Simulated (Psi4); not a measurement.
# H2Na2O2 ((NaOH)2 ring) at FNO-CISD/6-31G (sfX2C, occ tolerance 0.0001)

Aim: the energy change on altering one bond length of H2Na2O2 ((NaOH)2 ring) at FNO-CISD/6-31G (sfX2C, occ tolerance 0.0001), from 2 runs. The job is set up through a QCSchema input.

The calculation is run with Psi4 1.11.

**1. The structure to begin with**

The species is H2Na2O2 (6 atoms), typed as a singlet with charge 0. The shape comes from GFN2-xTB, which is rough for such elements, and wasn't checked as a minimum.

Bond lengths: Na1–O2 2.020 Å, O2–Na3 2.028 Å, Na1–O4 2.027 Å, Na3–O4 2.019 Å, O2–H5 0.964 Å, O4–H6 0.963 Å. Angles: Na1–O2–Na3 86.9°, O2–Na1–O4 93.0°, O2–Na3–O4 93.0°, Na1–O4–Na3 87.0°, Na1–O2–H5 136.9°, Na3–O2–H5 136.1°, Na1–O4–H6 136.0°, Na3–O4–H6 137.0°.

**2. The energy at FNO-CISD/6-31G (sfX2C, occ tolerance 0.0001)**

Input file job.json:

```json
{
 "schema_name": "qcschema_input",
 "schema_version": 1,
 "molecule": {
  "schema_name": "qcschema_molecule",
  "schema_version": 2,
  "symbols": ["Na", "O", "Na", "O", "H", "H"],
  "geometry": [1.25800958, -1.81837007, -1.425496, 2.43974981, 0.97785768, 0.88849253, -1.26148667, 1.81026314, 1.43624855, -2.43954194, -0.98320561, -0.88006435, 4.03456528, 1.65574024, 1.44977899, -4.03129605, -1.64230428, -1.46894081],
  "molecular_charge": 0,
  "molecular_multiplicity": 1
 },
 "driver": "energy",
 "model": {
  "method": "fno-cisd",
  "basis": "6-31G"
 },
 "keywords": {
  "reference": "rhf",
  "scf_type": "pk",
  "occ_tolerance": 0.0001,
  "relativistic": "x2c"
 }
}
```

Started as:

```bash
$ psi4 --qcschema job.json -n 1 --memory 1600MB
```

stdout (excerpt; [...] marks lines left out):

```text
[...]
  Running in c1 symmetry.
[...]
  Nuclear repulsion =  145.955098765008330
[...]
  Multiplicity = 1
[...]
  Nalpha       = 20
  Nbeta        = 20
[...]
   @RHF iter   1:  -474.77051056789145   -1.13449e+00   1.85188e-02 DIIS/ADIIS
[...]
   @RHF iter   9:  -475.10845898514918   -5.40581e-11   2.59856e-08 DIIS
[...]
  @RHF Final Energy:  -475.10845898515169
[...]
      * SCS-MP2 total energy:                 -475.376744053663
[...]
      * MP2 total energy:                     -475.382979732337
[...]
      * CISD total energy:                    -475.364911332543
[...]
```

The result, in JSON:

```text
{
 "driver": "energy",
 "model": {
  "method": "fno-cisd",
  "basis": "6-31G"
 },
 "success": true,
 "return_result": -475.3649113325427,
 "properties": {
  "calcinfo_nbasis": 48,
  "calcinfo_nmo": 48,
  "calcinfo_nalpha": 20,
  "calcinfo_nbeta": 20,
  "calcinfo_natom": 6,
  "nuclear_repulsion_energy": 145.95509876500833,
  "return_energy": -475.3649113325427,
  "scf_one_electron_energy": -961.3409169395852,
  "scf_two_electron_energy": 340.2773591894252,
  "scf_dipole_moment": [-0.0023428072023481405, 0.005130612340025875, -0.009398042349413549],
  "scf_total_energy": -475.1084589851517,
  "scf_iterations": 10,
  "mp2_same_spin_correlation_energy": -0.07054595551323119,
  "mp2_opposite_spin_correlation_energy": -0.20397479167223967,
  "mp2_singles_energy": 0.0,
  "mp2_doubles_energy": -0.27452074718547087,
  "mp2_correlation_energy": -0.27452074718547087,
  "mp2_total_energy": -475.38297973233716
 }
}
```

It took 3.6 s on 1 thread of Intel Xeon 6975P-C (Granite Rapids), shared host; peak memory 0.22 GiB.

**3. The distorted shape**

Input file job.json:

```json
{
  "schema_name": "qcschema_input",
  "schema_version": 1,
  "molecule": {
    "schema_name": "qcschema_molecule",
    "schema_version": 2,
    "symbols": ["Na", "O", "Na", "O", "H", "H"],
    "geometry": [1.09854126, -1.88615265, -1.48161898, 2.28028149, 0.91007509, 0.83236956, -1.42095499, 1.74248055, 1.38012557, -2.59901026, -1.05098819, -0.93618733, 4.03456528, 1.65574024, 1.44977899, -4.19076437, -1.71008687, -1.52506378],
    "molecular_charge": 0,
    "molecular_multiplicity": 1
  },
  "driver": "energy",
  "model": {
    "method": "fno-cisd",
    "basis": "6-31G"
  },
  "keywords": {
    "reference": "rhf",
    "scf_type": "pk",
    "occ_tolerance": 0.0001,
    "relativistic": "x2c"
  }
}
```

Started as:

```bash
$ psi4 --qcschema job.json -n 1 --memory 1600MB
```

stdout (excerpt; [...] marks lines left out):

```text
[...]
  Running in c1 symmetry.
[...]
  Nuclear repulsion =  145.406681974515720
[...]
  Multiplicity = 1
[...]
  Nalpha       = 20
  Nbeta        = 20
[...]
    WARNING: The X2C and Dirac Hamiltonians have substatially different eigenvalues!
[... 22 lines left out ...]
[...]
   @RHF iter   2:  -474.90754657831349   -1.58986e-01   1.47176e-02 ADIIS/DIIS
[...]
   @RHF iter  10:  -475.09880048090992   -5.59908e-11   1.31456e-08 DIIS
[...]
  @RHF Final Energy:  -475.09880048091060
[...]
      * SCS-MP2 total energy:                 -475.371537349442
[...]
      * MP2 total energy:                     -475.377767470826
[...]
      * CISD total energy:                    -475.358770002669
[...]
```

The result, in JSON:

```text
{
 "driver": "energy",
 "model": {
  "method": "fno-cisd",
  "basis": "6-31G"
 },
 "success": true,
 "return_result": -475.3587700026693,
 "properties": {
  "calcinfo_nbasis": 48,
  "calcinfo_nmo": 48,
  "calcinfo_nalpha": 20,
  "calcinfo_nbeta": 20,
  "calcinfo_natom": 6,
  "nuclear_repulsion_energy": 145.40668197451572,
  "return_energy": -475.3587700026693,
  "scf_one_electron_energy": -960.2257935842711,
  "scf_two_electron_energy": 339.7203111288447,
  "scf_dipole_moment": [-0.040697408614078334, -0.010973048456888623, -0.02300644546368069],
  "scf_total_energy": -475.0988004809106,
  "scf_iterations": 11,
  "mp2_same_spin_correlation_energy": -0.0715655992698523,
  "mp2_opposite_spin_correlation_energy": -0.20740139064541355,
  "mp2_singles_energy": 0.0,
  "mp2_doubles_energy": -0.27896698991526586,
  "mp2_correlation_energy": -0.27896698991526586,
  "mp2_total_energy": -475.37776747082586
 }
}
```

Run time: 3.9 s. Hardware: 1 thread of Intel Xeon 6975P-C (Granite Rapids), shared host; peak memory 0.22 GiB.

**4. Results**

Level: FNO-CISD/6-31G (sfX2C, occ tolerance 0.0001).

| quantity | value |
| --- | --- |
| first shape: total energy | -475.36491 Eh |
| first shape: HOMO energy (Hartree–Fock orbitals) | -9.53 eV |
| first shape: LUMO energy (Hartree–Fock orbitals) | 1.96 eV |
| first shape: HOMO–LUMO gap (Hartree–Fock orbitals) | 11.49 eV |
| first shape: correlation energy | -256.5 mEh |
| distorted shape: total energy | -475.35877 Eh |
| distorted shape: HOMO energy (Hartree–Fock orbitals) | -9.56 eV |
| distorted shape: LUMO energy (Hartree–Fock orbitals) | 1.96 eV |
| distorted shape: HOMO–LUMO gap (Hartree–Fock orbitals) | 11.52 eV |
| distorted shape: correlation energy | -260.0 mEh |
| energy change with the O2–H5 bond stretched from 0.964 to 1.060 Å | 0.167 eV |

With the O2–H5 bond stretched from 0.964 to 1.060 Å the energy rises by 0.17 eV (16.1 kJ/mol). The first shape isn't relaxed at this level, so the change isn't measured from a minimum.
